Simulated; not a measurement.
# CuSe: the cost of one run

Method: DFT PBE, scalar-relativistic, plane waves, PAW.

The COD entry that gives the cell may itself be a prediction, so a difference from it is no test against experiment.

### Step 1. The starting structure

It takes space group P6_3/mmc (No. 194, hexagonal). Conventional cell: a = 4.027 Å, b = 4.027 Å, c = 17.551 Å, α = 90.00°, β = 90.00°, γ = 120.00°. Cu (site symmetry 3m) is surrounded by 4 Se at 2.42 to 2.50 Å. Cu (site symmetry -6m2) has 3 Se at 2.32 Å as nearest neighbours. Se (site symmetry 3m) has 3 Cu at 2.42 Å and 1 Se at 2.43 Å as nearest neighbours. Se (site symmetry -6m2) has 5 Cu at 2.32 to 2.50 Å as nearest neighbours.

As a file:

```cif
data_structure
_symmetry_space_group_name_H-M 'P 1'
_symmetry_Int_Tables_number 1
_cell_length_a 4.0268
_cell_length_b 4.0268
_cell_length_c 17.5511
_cell_angle_alpha 90.000
_cell_angle_beta 90.000
_cell_angle_gamma 120.000
_cell_volume 246.46
loop_
_atom_site_label
_atom_site_type_symbol
_atom_site_fract_x
_atom_site_fract_y
_atom_site_fract_z
_atom_site_occupancy
Cu1 Cu 0.33333 0.66667 0.10766 1
Cu2 Cu 0.66667 0.33333 0.60766 1
Cu3 Cu 0.33333 0.66667 0.39234 1
Cu4 Cu 0.66667 0.33333 0.89234 1
Cu5 Cu 0.33333 0.66667 0.75000 1
Cu6 Cu 0.66667 0.33333 0.25000 1
Se1 Se 0.00000 0.00000 0.06933 1
Se2 Se 0.00000 0.00000 0.56933 1
Se3 Se 0.00000 0.00000 0.43067 1
Se4 Se 0.00000 0.00000 0.93067 1
Se5 Se 0.33333 0.66667 0.25000 1
Se6 Se 0.66667 0.33333 0.75000 1
```

An earlier run at PBE left this cell at 20.538 Å³/atom and -0.01 GPa (8×8×2 mesh).

### Step 2. Ferrimagnetic, in the primitive chemical cell

File input.yaml:

```yaml
crystal:
  lattice:
    - [4.0267713198, 0.0, 0.0]
    - [-2.0133856599, 3.4872862582, 0.0]
    - [0.0, 0.0, 17.5510788237]
  atoms:
    - { symbol: Cu, position: [0.3333333333, 0.6666666667, 0.107664633], spin: 1.0 }
    - { symbol: Cu, position: [0.6666666667, 0.3333333333, 0.607664633], spin: 1.0 }
    - { symbol: Cu, position: [0.3333333333, 0.6666666667, 0.392335367], spin: 1.0 }
    - { symbol: Cu, position: [0.6666666667, 0.3333333333, 0.892335367], spin: 1.0 }
    - { symbol: Cu, position: [0.3333333333, 0.6666666667, 0.75], spin: -1.0 }
    - { symbol: Cu, position: [0.6666666667, 0.3333333333, 0.25], spin: -1.0 }
    - { symbol: Se, position: [0.0, 0.0, 0.0693320296] }
    - { symbol: Se, position: [0.0, 0.0, 0.5693320296] }
    - { symbol: Se, position: [0.0, 0.0, 0.4306679704] }
    - { symbol: Se, position: [0.0, 0.0, 0.9306679704] }
    - { symbol: Se, position: [0.3333333333, 0.6666666667, 0.25] }
    - { symbol: Se, position: [0.6666666667, 0.3333333333, 0.75] }
basis:
  ecutwfc: 420
  ecutrho_ratio: 4
kpoints:
  mp_grid: { grid: [8, 8, 2] }
hamiltonian:
  xc: pbe
scf:
  occupations: { method: gaussian, width: 0.05 }
  lower_state_search: "off"
output:
  forces: true
  stress: true
  eigenvalues: true
  populations: true
magnetization:
  spin_polarized: true
```

Run with:

```sh
$ dft run input.yaml --threads 8 --pin off --max-ram 22528MiB --backend cpu --events-out ev --progress --plain --runs-dir out
```

Q: Estimate wall time and peak memory on 8 threads of Arm Neoverse V2, shared host.

About 18 s, with a peak of 1.9 GiB.
